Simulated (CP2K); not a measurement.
**CH3AlO2 (SMILES O=C[O][AlH2]): IPEA1-xTB**

Aim: the vertical ionisation energy of CH3AlO2 at IPEA1-xTB, from 2 runs. 

Program for the calculation: CP2K 2026.2.

2 further runs of the same task are left out: 2 set aside as unsound or not needed.

**1. The structure to begin with**

The species is CH3AlO2 (7 atoms), meant as a singlet with charge 0. SMILES: `O=C[O][AlH2]`. The shape comes from GFN2-xTB, which is rough for such elements, and wasn't checked as a minimum. This is one conformer, not always the lowest.

Bond lengths: O1–C2 1.188 Å, C2–O3 1.329 Å, O3–Al4 1.672 Å, C2–H5 1.106 Å, Al4–H6 1.528 Å, Al4–H7 1.529 Å. Angles: O1–C2–O3 124.8°, C2–O3–Al4 173.9°, O1–C2–H5 123.5°, O3–C2–H5 111.7°, O3–Al4–H6 115.0°, O3–Al4–H7 121.2°, H6–Al4–H7 123.8°.

**2. Energy and gradient at IPEA1-xTB**

mol.inp reads:

```
&GLOBAL
   PROJECT_NAME mol
   RUN_TYPE ENERGY_FORCE
   PRINT_LEVEL MEDIUM
&END

&FORCE_EVAL
   METHOD QS
   &DFT
      CHARGE 0
      MULTIPLICITY 1
      # Quickstep
      &QS
         METHOD XTB
         EPS_DEFAULT 1.0E-10
         &XTB
            GFN_TYPE TBLITE
            &TBLITE
               METHOD IPEA1
            &END
            CHECK_ATOMIC_CHARGES F
         &END
      &END
      &POISSON
         PERIODIC NONE
         POISSON_SOLVER ANALYTIC
      &END
      &SCF
         SCF_GUESS ATOMIC
         EPS_SCF 1.0E-06
         MAX_SCF 150
         ADDED_MOS 2
         &DIAGONALIZATION
            ALGORITHM STANDARD
         &END
         &MIXING
            METHOD DIRECT_P_MIXING
            ALPHA 0.4
         &END
         &SMEAR ON
            METHOD FERMI_DIRAC
            ELECTRONIC_TEMPERATURE [K] 300
         &END
      &END
      # extra output
      &PRINT
         &MOMENTS
            PERIODIC F
            REFERENCE COM
            MAX_MOMENT 1
         &END
         &MO ON
            ENERGIES T
            OCCUPATION_NUMBERS T
            NDIGITS 6
            &EACH
               QS_SCF 0
            &END
            ADD_LAST NUMERIC
         &END
         &HIRSHFELD OFF
         &END
      &END
   &END
   # structure
   &SUBSYS
      &CELL
         ABC [angstrom] 12 12.7 10.3
         PERIODIC NONE
      &END
      &COORD
         SCALED T
         O    0.57996458   0.31502756   0.53869272
         C    0.59550292   0.40606929   0.55781019
         O    0.52826375   0.48300945   0.51887816
         Al   0.43494208   0.56978976   0.46330728
         H    0.66865792   0.43699370   0.61087136
         H    0.46178542   0.68497244   0.49259369
         H    0.33134208   0.53373543   0.38912864
      &END
   &END
   # extra output
   &PRINT
      &FORCES ON
      &END
   &END
&END
```

Started as:

```
$ OMP_NUM_THREADS=1 cp2k.psmp -i mol.inp > mol.out 2>&1
```

What it wrote, shortened:

```text
CP2K| version string:                                       CP2K version 2026.2
[...]
 GLOBAL| Method name                                                        CP2K
[...]
 GLOBAL| Run type                                                   ENERGY_FORCE
[...]
                             - Atoms:                                          7
[...]
                             - Spherical basis functions:                     30
[...]
 Number of electrons:                                                         22
[...]
  *** SCF run converged in    20 steps ***
[...]
  Fermi energy:                                                -0.29310370448121
[...]
 TB_DIPOLE| Moment [Debye]         -0.15830780       2.48433892       0.09705032
 TB_DIPOLE| Derivative [a.u.]       0.00000000       0.00000000       0.00000000
[...]
 ENERGY| Total FORCE_EVAL ( QS ) energy [hartree]            -14.903099830451247
 FORCES| Atomic forces [hartree/bohr]
 FORCES|   Atom     x               y               z               |f|
 FORCES|      1 -4.83400898E-03 -1.07653836E-02 -3.67658179E-03   1.23603552E-02
 FORCES|      2 -4.71096547E-04  2.01836069E-02  1.29004900E-03   2.02302780E-02
 FORCES|      3  7.77875624E-03 -8.97115076E-03  3.90197129E-03   1.24986389E-02
 FORCES|      4 -1.20018327E-02  1.05154173E-02 -6.21509749E-03   1.71244102E-02
 FORCES|      5  1.08200367E-03 -1.79635505E-03  4.75284552E-04   2.15023692E-03
 FORCES|      6 -7.01865889E-04 -9.87532309E-03 -1.18473159E-03   9.97086811E-03
 FORCES|      7  9.14804418E-03  7.09188255E-04  5.40910602E-03   1.06512013E-02
 FORCES| Sum    -5.72458747E-17 -6.15826834E-17  1.68268177E-16
 FORCES| Total atomic force                                       1.88105546E-16
[...]
```

It took 1.1 s on 1 thread of Intel Xeon Platinum 8375C at 2.90GHz (Ice Lake), shared host; peak memory 0.19 GiB.

**3. The doublet cation, same level**

qs.inp reads:

```
&GLOBAL
 PROJECT qs
 RUN_TYPE ENERGY_FORCE
 PRINT_LEVEL MEDIUM
&END

&FORCE_EVAL
 METHOD Quickstep
 &DFT
  CHARGE 1
  MULTIPLICITY 2
  UKS T
  &QS
   METHOD XTB
   EPS_DEFAULT 1.0E-10
   &XTB
    GFN_TYPE TBLITE
    &TBLITE
     METHOD IPEA1
    &END
    CHECK_ATOMIC_CHARGES F
   &END
  &END
  &POISSON
   PERIODIC NONE
   POISSON_SOLVER ANALYTIC
  &END
  &SCF
   SCF_GUESS ATOMIC
   EPS_SCF 1.0E-06
   MAX_SCF 150
   ADDED_MOS 4
   &DIAGONALIZATION
    ALGORITHM STANDARD
   &END
   &MIXING
    METHOD DIRECT_P_MIXING
    ALPHA 0.4
   &END
  &END
  &PRINT
   &MOMENTS
    PERIODIC F
    REFERENCE COM
    MAX_MOMENT 1
   &END
   &MO ON
    ENERGIES T
    OCCUPATION_NUMBERS T
    NDIGITS 6
    &EACH
     QS_SCF 0
    &END
    ADD_LAST NUMERIC
   &END
   &HIRSHFELD OFF
   &END
  &END
 &END
 &SUBSYS
  &CELL
   ABC [angstrom] 12 12.7 10.3
   PERIODIC NONE
  &END
  &COORD
   SCALED T
   O    0.57996458   0.31502756   0.53869272
   C    0.59550292   0.40606929   0.55781019
   O    0.52826375   0.48300945   0.51887816
   Al   0.43494208   0.56978976   0.46330728
   H    0.66865792   0.43699370   0.61087136
   H    0.46178542   0.68497244   0.49259369
   H    0.33134208   0.53373543   0.38912864
  &END
 &END
 &PRINT
  &FORCES ON
  &END
 &END
&END
```

Started as:

```
$ OMP_NUM_THREADS=1 cp2k.psmp qs.inp > qs.out
```

What it wrote, shortened:

```text
CP2K| version string:                                       CP2K version 2026.2
[...]
 GLOBAL| Method name                                                        CP2K
[...]
 GLOBAL| Run type                                                   ENERGY_FORCE
[...]
                             - Atoms:                                          7
[...]
                             - Spherical basis functions:                     30
[...]
 Number of electrons:                                                         11
[...]
  *** SCF run converged in   112 steps ***
[...]
  Fermi energy:                                                -0.63294440834637
[...]
 TB_DIPOLE| Moment [Debye]         -2.14279830       5.52818409      -0.83379589
 TB_DIPOLE| Derivative [a.u.]       0.00000000       0.00000000       0.00000000
[...]
 ENERGY| Total FORCE_EVAL ( QS ) energy [hartree]            -14.360397985262798
 FORCES| Atomic forces [hartree/bohr]
 FORCES|   Atom     x               y               z               |f|
 FORCES|      1  8.37967349E-03  4.15569228E-03  5.22780808E-03   1.07153480E-02
 FORCES|      2 -2.83035504E-02  4.73677172E-03 -1.62655248E-02   3.29862891E-02
 FORCES|      3  9.53863817E-03 -7.78543567E-03  5.06082841E-03   1.33120476E-02
 FORCES|      4  2.65815304E-03  7.60073063E-03  2.15354178E-03   8.33514402E-03
 FORCES|      5  3.00908234E-03  9.08034904E-04  1.81658617E-03   3.63030153E-03
 FORCES|      6 -3.47208446E-03 -9.46752523E-03 -2.77330376E-03   1.04585189E-02
 FORCES|      7  8.19008779E-03 -1.48268635E-04  4.78006415E-03   9.48412015E-03
 FORCES| Sum     6.41847686E-17 -5.83734450E-16  1.47451495E-17
 FORCES| Total atomic force                                       5.87437666E-16
[...]
```

Run time: 1.4 s. Hardware: 1 thread of Intel Xeon Platinum 8375C at 2.90GHz (Ice Lake), shared host; peak memory 0.19 GiB.

**4. What came out**

Level: IPEA1-xTB.

| quantity | value |
| --- | --- |
| singlet CH3AlO2: total energy | -14.90310 Eh |
| singlet CH3AlO2: dipole moment (from atomic charges alone) | 2.49 D |
| singlet CH3AlO2: HOMO energy | -12.41 eV |
| singlet CH3AlO2: LUMO energy | -7.08 eV |
| singlet CH3AlO2: HOMO–LUMO gap | 5.33 eV |
| singlet CH3AlO2: largest force on an atom | 1.040 eV/Å |
| doublet cation: total energy | -14.36040 Eh |
| doublet cation: HOMO energy (highest over α and β) | -17.29 eV |
| doublet cation: LUMO energy (lowest over α and β) | -17.15 eV |
| doublet cation: largest force on an atom | 1.696 eV/Å |
| vertical ionisation energy (to the doublet cation) | 14.768 eV |

In words: Removing an electron at fixed nuclei costs 14.77 eV (341 kcal/mol). The largest force (singlet CH3AlO2) is 1.04 eV/Å: the shape isn't a stationary point for this species at this level. xTB total energies overstate such differences by several eV unless an empirical shift is taken off; none is applied here. The dipole (singlet CH3AlO2) comes from point charges on the atoms alone, without atomic dipoles, so it is partial.
